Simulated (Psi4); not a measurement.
# AlH3Se (SMILES [AlH2][SeH]) at MP3/aug-cc-pVDZ, part 2 of 2

Psi4 1.11. The steps go on from the part before.

## Step 3: The doublet cation at the same level

File calc.in:

```
memory 1600 MB

molecule {
  1 2
  Al    -0.435200    -0.530700     0.166800
  Se     0.870300     1.346600     0.522900
  H     -1.236800    -1.072700     1.415100
  H     -0.474100    -1.181000    -1.272800
  H      1.325600     1.364100    -0.873500
  symmetry c1
}

set basis aug-cc-pVDZ
set reference uhf
set puream true
set e_convergence 1e-09
set d_convergence 1e-08
set scf_type pk
set num_frozen_docc 14
set maxiter 200
set mp_type conv

result, w = energy('mp3', return_wfn=True)
print_variables()
```

Started as:

```console
psi4 -i calc.in -o calc.out -n 1
```

calc.out:

```text
Psi4 1.11 release

   => Loading Basis Set <=

    Name: AUG-CC-PVDZ
    Role: ORBITAL
    Keyword: BASIS

         ---------------------------------------------------------
                                   SCF
                              UHF Reference
                        1 Threads,   1525 MiB Core
         ---------------------------------------------------------

  ==> Geometry <==

    Molecular point group: c1
    Full point group: C1

    Geometry (in Angstrom), charge = 1, multiplicity = 2:

       Center              X                  Y                   Z               Mass
    ------------   -----------------  -----------------  -----------------  -----------------
         AL          -0.957578696281    -1.371298925867    -0.247604220571    26.981538530000
         SE           0.347921303719     0.506001074133     0.108495779429    79.916521800000
         H           -1.759178696281    -1.913298925867     1.000695779429     1.007825032230
         H           -0.996478696281    -2.021598925867    -1.687204220571     1.007825032230
         H            0.803221303719     0.523501074133    -1.287904220571     1.007825032230

  Running in c1 symmetry.

  Rotational constants: A =      2.77195  B =      0.13986  C =      0.13314 [cm^-1]
  Rotational constants: A =  83100.98449  B =   4192.91784  C =   3991.52307 [MHz]
  Nuclear repulsion =  135.707160294812837

  Charge       = 1
  Multiplicity = 2
  Electrons    = 49
  Nalpha       = 25
  Nbeta        = 24

  ==> Algorithm <==

  SCF Algorithm Type is PK.
  DIIS enabled.
  MOM disabled.
  Fractional occupation disabled.
  Guess Type is SAD.
  Energy threshold   = 1.00e-09
  Density threshold  = 1.00e-08
  Integral threshold = 1.00e-12

  ==> Primary Basis <==

  Basis Set: AUG-CC-PVDZ
    Blend: AUG-CC-PVDZ
    Number of shells: 40
    Number of basis functions: 90
    Number of Cartesian functions: 95
    Spherical Harmonics?: true
    Max angular momentum: 2

  ==> Integral Setup <==

  Using in-core PK algorithm.
   Calculation information:
      Number of atoms:                   5
      Number of AO shells:              40
      Number of primitives:            167
      Number of atomic orbitals:        95
      Number of basis functions:        90

      Integral cutoff                 1.00e-12
      Number of threads:                 1

  Performing in-core PK
  Using 16773120 doubles for integral storage.
  We computed 336096 shell quartets total.
  Whereas there are 336610 unique shell quartets.

  ==> DiskJK: Disk-Based J/K Matrices <==

    J tasked:                  Yes
    K tasked:                  Yes
    wK tasked:                  No
    Memory [MiB]:             1144
    Schwarz Cutoff:          1E-12

  Minimum eigenvalue in the overlap matrix is 8.5077730862E-04.
  Reciprocal condition number of the overlap matrix is 1.2165814251E-04.
    Using symmetric orthogonalization.

  ==> Pre-Iterations <==

  SCF Guess: Superposition of Atomic Densities via on-the-fly atomic UHF (no occupation information).

   -------------------------
    Irrep   Nso     Nmo
   -------------------------
     A         90      90
   -------------------------
    Total      90      90
   -------------------------

  ==> Iterations <==

                        Total Energy        Delta E     RMS |[F,P]|

   @UHF iter SAD: -2640.14237651210988   -2.64014e+03   0.00000e+00
   @UHF iter   1: -2642.73257594812185   -2.59020e+00   1.00265e-02 DIIS/ADIIS
   @UHF iter   2: -2642.95956757722433   -2.26992e-01   6.31578e-03 DIIS/ADIIS
   @UHF iter   3: -2643.17775318303484   -2.18186e-01   1.09920e-03 DIIS/ADIIS
   @UHF iter   4: -2643.19139733408110   -1.36442e-02   2.91703e-04 DIIS/ADIIS
   @UHF iter   5: -2643.19250566141636   -1.10833e-03   1.25209e-04 DIIS/ADIIS
   @UHF iter   6: -2643.19277033735989   -2.64676e-04   5.61351e-05 DIIS
   @UHF iter   7: -2643.19283368058404   -6.33432e-05   2.43145e-05 DIIS
   @UHF iter   8: -2643.19284956488673   -1.58843e-05   9.44271e-06 DIIS
   @UHF iter   9: -2643.19285218522373   -2.62034e-06   2.70479e-06 DIIS
   @UHF iter  10: -2643.19285237601662   -1.90793e-07   8.28326e-07 DIIS
   @UHF iter  11: -2643.19285239612373   -2.01071e-08   4.80504e-07 DIIS
   @UHF iter  12: -2643.19285240636555   -1.02418e-08   3.40482e-07 DIIS
   @UHF iter  13: -2643.19285241450461   -8.13907e-09   2.31752e-07 DIIS
   @UHF iter  14: -2643.19285242019214   -5.68753e-09   1.17300e-07 DIIS
   @UHF iter  15: -2643.19285242158412   -1.39198e-09   3.96018e-08 DIIS
   @UHF iter  16: -2643.19285242166961   -8.54925e-11   1.80379e-08 DIIS
   @UHF iter  17: -2643.19285242168098   -1.13687e-11   8.17675e-09 DIIS
  Energy and wave function converged.

  ==> Post-Iterations <==

   @Spin Contamination Metric:   9.940706323E-03
   @S^2 Expected:                7.500000000E-01
   @S^2 Observed:                7.599407063E-01
   @S   Expected:                5.000000000E-01
   @S   Observed:                5.000000000E-01

    Orbital Energies [Eh]
    ---------------------

    Alpha Occupied:

       1A   -461.194090     2A    -60.991235     3A    -58.712509
       4A    -54.597525     5A    -54.592421     6A    -54.591718
       7A     -9.235763     8A     -6.977382     9A     -6.963810
[... 4 lines of this table left out ...]
      22A     -0.763053    23A     -0.713316    24A     -0.660844
      25A     -0.618112

    Alpha Virtual:

      26A     -0.148406    27A     -0.122719    28A     -0.102307
      29A     -0.072271    30A     -0.070324    31A     -0.065689
      32A     -0.045766    33A     -0.040207    34A     -0.032188
[... 18 lines of this table left out ...]
      89A      1.978179    90A      2.037176

[... 16 lines left out ...]
    Final Occupation by Irrep:
[... 6 lines left out ...]
  @UHF Final Energy: -2643.19285242168098
[... 3 lines left out ...]
    Nuclear Repulsion Energy =            135.7071602948128373
    One-Electron Energy =               -3939.1262157654900875
    Two-Electron Energy =                1160.2262030489964673
    Total Energy =                      -2643.1928524216809819
[... 23 lines left out ...]
 Dipole X            :          4.8347785           -4.8596855           -0.0249070
 Dipole Y            :          7.4047673           -7.6236206           -0.2188534
 Dipole Z            :          2.4000151           -2.8429248           -0.4429097
[... 20 lines left out ...]
 OEINTS: Overlap, kinetic, potential, dipole, and quadrupole integrals
[... 12 lines left out ...]
  CCL_ENERGY                    => (empty)
[... 21 lines left out ...]
  DIE_IF_NOT_CONVERGED          => (empty)
[... 16 lines left out ...]
  E_CONVERGENCE                 => 1e-09           !
[... 14 lines left out ...]
  LS_THC_WEIGHTS_TOLERANCE      => (empty)
[... 1 line left out ...]
  MAX_MOGRAD_CONVERGENCE        => (empty)
[... 1 line left out ...]
  MBIS_D_CONVERGENCE            => (empty)
[... 30 lines left out ...]
  PCG_CONVERGENCE               => (empty)
[... 18 lines left out ...]
  RMS_MOGRAD_CONVERGENCE        => (empty)
  R_CONVERGENCE                 => (empty)
[... 8 lines left out ...]
  TPDM_ABCD_TYPE                => (empty)
  WFN                           => (empty)
  WFN_TYPE                      => OMP3            !
  WRITER_FILE_LABEL             => (empty)
  ZORA_BASIS_TOLERANCE          => (empty)
  ZORA_NR_DEBUG                 => (empty)
  ZORA_PRUNING_SCHEME           => (empty)
  ZORA_RADIAL_POINTS            => (empty)
  ZORA_SPHERICAL_POINTS         => (empty)

 ==============================================================================
 ==============================================================================
 ==============================================================================

                             MP3

 ==============================================================================
 ==============================================================================
 ==============================================================================

	MO spaces per irreps...

	IRREP   FC   AOCC  BOCC  AVIR    BVIR  FV
	==========================================
	   A    14    11    10    65     66     0
	==========================================

	Computing MP2 energy using SCF MOs (Canonical MP2)...
	==============================================================================
	Nuclear Repulsion Energy (a.u.)    :   135.70716029481284
	SCF Energy (a.u.)                  : -2643.19285242168098
	REF Energy (a.u.)                  : -2643.19285242168098
	Alpha-Alpha Contribution (a.u.)    :    -0.02249335493476
	Alpha-Beta Contribution (a.u.)     :    -0.14612042583644
	Beta-Beta Contribution (a.u.)      :    -0.01281116039523
	Scaled_SS Correlation Energy (a.u.):    -0.01176817177666
	Scaled_OS Correlation Energy (a.u.):    -0.17534451100373
	SCS-MP2 Total Energy (a.u.)        : -2643.37996510446146
	SOS-MP2 Total Energy (a.u.)        : -2643.38280897526829
	SCSN-MP2 Total Energy (a.u.)       : -2643.25498836866200
	SCS-MP2-VDW Total Energy (a.u.)    : -2643.39753882441664
	SOS-PI-MP2 Total Energy (a.u.)     : -2643.39742101785214
	MP2 Correlation Energy (a.u.)      :    -0.18142494116643
	MP2 Total Energy (a.u.)            : -2643.37427736284735
	==============================================================================

	Computing MP3 energy using SCF MOs (Canonical MP3)...
	==============================================================================
	Nuclear Repulsion Energy (a.u.)    :   135.70716029481284
	SCF Energy (a.u.)                  : -2643.19285242168098
	REF Energy (a.u.)                  : -2643.19285242168098
	Alpha-Alpha Contribution (a.u.)    :    -0.02355821799060
	Alpha-Beta Contribution (a.u.)     :    -0.17341763980703
	Beta-Beta Contribution (a.u.)      :    -0.01328105177421
	MP2.5 Correlation Energy (a.u.)    :    -0.19584092536911
	MP2.5 Total Energy (a.u.)          : -2643.38869334705032
	SCS-MP3 Total Energy (a.u.)        : -2643.38717309656295
	3rd Order Energy (a.u.)            :    -0.02883196840548
	MP3 Correlation Energy (a.u.)      :    -0.21025690957184
	MP3 Total Energy (a.u.)            : -2643.40310933125284
	==============================================================================

	total time  =         10 seconds =       0.17 minutes

  Variable Map:
  ----------------------------------------------------------------------------
  "CURRENT CORRELATION ENERGY"             =>      -0.210256909572
  "CURRENT ENERGY"                         =>   -2643.403109331253
  "CURRENT REFERENCE ENERGY"               =>   -2643.192852421681
  "DD SOLVATION ENERGY"                    =>       0.000000000000
  "HF KINETIC ENERGY"                      =>    2642.505344588284
  "HF POTENTIAL ENERGY"                    =>   -5285.698197009964
  "HF TOTAL ENERGY"                        =>   -2643.192852421681
  "HF VIRIAL RATIO"                        =>       2.000260172731
  "MP2 CORRELATION ENERGY"                 =>      -0.181424941166
  "MP2 DOUBLES ENERGY"                     =>      -0.181424941166
  "MP2 OPPOSITE-SPIN CORRELATION ENERGY"   =>      -0.146120425836
  "MP2 SAME-SPIN CORRELATION ENERGY"       =>      -0.035304515330
  "MP2 SINGLES ENERGY"                     =>       0.000000000000
  "MP2 TOTAL ENERGY"                       =>   -2643.374277362847
  "MP2.5 CORRELATION ENERGY"               =>      -0.195840925369
  "MP2.5 DOUBLES ENERGY"                   =>      -0.195840925369
  "MP2.5 OPPOSITE-SPIN CORRELATION ENERGY" =>      -0.159769032822
  "MP2.5 SAME-SPIN CORRELATION ENERGY"     =>      -0.036071892547
  "MP2.5 SINGLES ENERGY"                   =>       0.000000000000
  "MP2.5 TOTAL ENERGY"                     =>   -2643.388693347050
  "MP3 CORRELATION ENERGY"                 =>      -0.210256909572
  "MP3 DOUBLES ENERGY"                     =>      -0.210256909572
  "MP3 OPPOSITE-SPIN CORRELATION ENERGY"   =>      -0.173417639807
  "MP3 SAME-SPIN CORRELATION ENERGY"       =>      -0.036839269765
  "MP3 SINGLES ENERGY"                     =>       0.000000000000
  "MP3 TOTAL ENERGY"                       =>   -2643.403109331253
  "NUCLEAR REPULSION ENERGY"               =>     135.707160294813
  "ONE-ELECTRON ENERGY"                    =>   -3939.126215765490
  "PCM POLARIZATION ENERGY"                =>       0.000000000000
  "PE ENERGY"                              =>       0.000000000000
  "SCF ITERATION ENERGY"                   =>   -2643.192852421681
  "SCF ITERATIONS"                         =>      17.000000000000
  "SCF TOTAL ENERGY"                       =>   -2643.192852421681
  "SCS(N)-MP2 CORRELATION ENERGY"          =>      -0.062135946981
  "SCS(N)-MP2 TOTAL ENERGY"                =>   -2643.254988368662
  "SCS-MP2 CORRELATION ENERGY"             =>      -0.187112682780
  "SCS-MP2 TOTAL ENERGY"                   =>   -2643.379965104461
  "SCS-MP2-VDW CORRELATION ENERGY"         =>      -0.204686402736
  "SCS-MP2-VDW TOTAL ENERGY"               =>   -2643.397538824417
  "SCS-MP3 CORRELATION ENERGY"             =>      -0.194320674882
  "SCS-MP3 TOTAL ENERGY"                   =>   -2643.387173096563
  "SOS-MP2 CORRELATION ENERGY"             =>      -0.189956553587
  "SOS-MP2 TOTAL ENERGY"                   =>   -2643.382808975268
  "SOS-PI-MP2 CORRELATION ENERGY"          =>      -0.204568596171
  "SOS-PI-MP2 TOTAL ENERGY"                =>   -2643.397421017852
  "TWO-ELECTRON ENERGY"                    =>    1160.226203048996

  Array Variable Map:
  ----------------------------------------------------------------------------
  "CURRENT DIPOLE"                         =>      -0.024906971611 ... -0.442909741125 1 by 3
  "SCF DIPOLE"                             =>      -0.024906971611 ... -0.442909741125 1 by 3
  "SCF TOTAL ENERGIES"                     =>   -2640.142376512110 ... -2643.192852421681 1 by 18

    Psi4 run time: 0:00:38.82
```

Run time: 41 s. Hardware: 1 thread of Intel Xeon Platinum 8259CL at 2.50GHz (Skylake/Cascade Lake), shared host; peak memory 0.59 GiB.

## Step 4: Summary of results

What follows sums up all 2 parts.

At MP3/aug-cc-pVDZ, 14 core orbitals frozen:

| quantity | value |
| --- | --- |
| singlet AlH3Se: total energy | -2643.75420 Eh |
| singlet AlH3Se: HOMO energy (Hartree–Fock orbitals) | -9.84 eV |
| singlet AlH3Se: LUMO energy (Hartree–Fock orbitals) | 0.60 eV |
| singlet AlH3Se: HOMO–LUMO gap (Hartree–Fock orbitals) | 10.45 eV |
| singlet AlH3Se: correlation energy (14 core orbitals frozen) | -243.3 mEh |
| doublet cation: total energy | -2643.40311 Eh |
| doublet cation: HOMO energy (Hartree–Fock orbitals) (highest over α and β) | -16.82 eV |
| doublet cation: LUMO energy (Hartree–Fock orbitals) (lowest over α and β) | -7.68 eV |
| doublet cation: correlation energy (14 core orbitals frozen) | -210.3 mEh |
| doublet cation: ⟨S²⟩ of the reference determinant | 0.760 |
| vertical ionisation energy (to the doublet cation) | 9.554 eV |

**Reading.** The vertical ionisation energy comes to 9.55 eV (220 kcal/mol).
